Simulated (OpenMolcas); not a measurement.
**FH3SbSi (SMILES [F][Sb][SiH3]): UHF/ANO-RCC-VDZP (DKH4, Cholesky decomposition, electric field -0.01 a.u., field axis x)**

We compute a single-point energy of FH3SbSi. 

The results are computed with OpenMolcas 26.06.

### Step 1. Starting point

The species is FH3SbSi (6 atoms), typed as a doublet with charge 0. As SMILES, `[F][Sb][SiH3]`. Geometry: relaxed at PBE0-D4/def2-TZVP.

Bond lengths: F1–Sb2 1.930 Å, Sb2–Si3 2.584 Å, Si3–H4 1.489 Å, Si3–H5 1.486 Å, Si3–H6 1.486 Å. Angles: F1–Sb2–Si3 92.8°, Sb2–Si3–H4 107.7°, Sb2–Si3–H5 110.6°, Sb2–Si3–H6 110.6°, H4–Si3–H5 109.3°, H4–Si3–H6 109.2°, H5–Si3–H6 109.4°.

### Step 2. The energy at UHF/ANO-RCC-VDZP (DKH4, Cholesky decomposition, electric field -0.01 a.u., field axis x)

Input file calc.inp:

```
* FH3SbSi Hartree-Fock
&GATEWAY
BasisSet
F.ANO-RCC-VDZP....
F1 1.318400 -1.809300 1.358700 angstrom
End of Basis
BasisSet
Sb.ANO-RCC-VDZP....
Sb2 -0.277900 -1.949500 0.282800 angstrom
End of Basis
BasisSet
Si.ANO-RCC-VDZP....
Si3 -0.243200 0.561400 -0.325900 angstrom
End of Basis
BasisSet
H.ANO-RCC-VDZP....
H4 -1.407700 0.828000 -1.214900 angstrom
H5 1.011400 0.907100 -1.044100 angstrom
H6 -0.358900 1.398200 0.897100 angstrom
End of Basis
&SEWARD
Low
Relativistic = R04O02
Expert
&FFPT
Dipole
X 0.01
&SCF
UHF
Spin = 2
PrOrbitals = 1 1
```

Started as:

```console
$ export MOLCAS_MEM=800
$ pymolcas calc.inp > calc.log
```

The program printed:

```text
--- Start Module: gateway ---

                                              &GATEWAY

                       available to each process: 800 MB of memory, 1 thread

++    Symmetry information:
      ---------------------

                    Character Table for C1

                             E
                    a        1  x, y, xy, Rz, z, xz, Ry, yz, Rx, I
--

++    Basis set information:
      ----------------------

      Basis set label: F.ANO-RCC...3S2P1D.

      Electronic valence basis set:
      ------------------
      Associated Effective Charge   9.000000 au
      Associated Actual Charge      9.000000 au
      Nuclear Model: Point charge

      Shell  nPrim  nBasis  Cartesian Spherical Contaminant
         s      14       3        X
         p       9       2        X
         d       4       1                 X

      Basis set label: SB.ANO-RCC...6S5P3D1F.

[... 97 lines left out ...]
 ###    WARNING:  EXPERT option is ON!                                       ###
[... 83 lines left out ...]
      Nuclear repulsion energy =  335.44368808
[... 46 lines left out ...]
                               UHF SCF        iterations: Energy and convergence statistics
[... 26 lines left out ...]
 *                                             SCF/KS-DFT Program, Final results                                             *
[... 174 lines left out ...]
      Title: Natural orbitals
[... 41 lines left out ...]
--

++    Molecular properties:
      ---------------------

      Charge (e):
                      =   -0.0000
      Dipole Moment (debye):
      Origin of the operator (angstrom)=   -0.0943   -1.4699    0.2897
                   X= -3.8338E+00               Y=  5.1738E-01               Z= -1.9837E+00           Total=  4.3475E+00
      Quadrupole Moment (debye*angstrom):
      Origin of the operator (angstrom)=   -0.0943   -1.4699    0.2897
                  XX= -5.0876E+01              XY= -4.3285E-01              XZ= -2.6276E+00              YY= -4.7326E+01
                  YZ=  5.4549E-01              ZZ= -4.9115E+01
      In traceless form (debye*angstrom)
                  XX= -2.6554E+00              XY= -6.4928E-01              XZ= -3.9414E+00              YY=  2.6694E+00
                  YZ=  8.1824E-01              ZZ= -1.4073E-02
--

--- Stop Module: scf /rc=_RC_ALL_IS_WELL_ ---
--- Module scf spent 5 seconds ---

.##################.
.# Happy landing! #.
.##################.

    Timing: Wall=28.14 User=26.32 System=1.68
```

Run time: 29 s. Hardware: 1 thread of Arm Neoverse V2, shared host; peak memory 0.23 GiB.

### Step 3. What came out

Level: UHF/ANO-RCC-VDZP (DKH4, Cholesky decomposition, electric field -0.01 a.u., field axis x).

| quantity | value |
| --- | --- |
| total energy | -6868.93389 Eh |
| dipole moment | 4.35 D |
| ⟨S²⟩ | 0.761 |
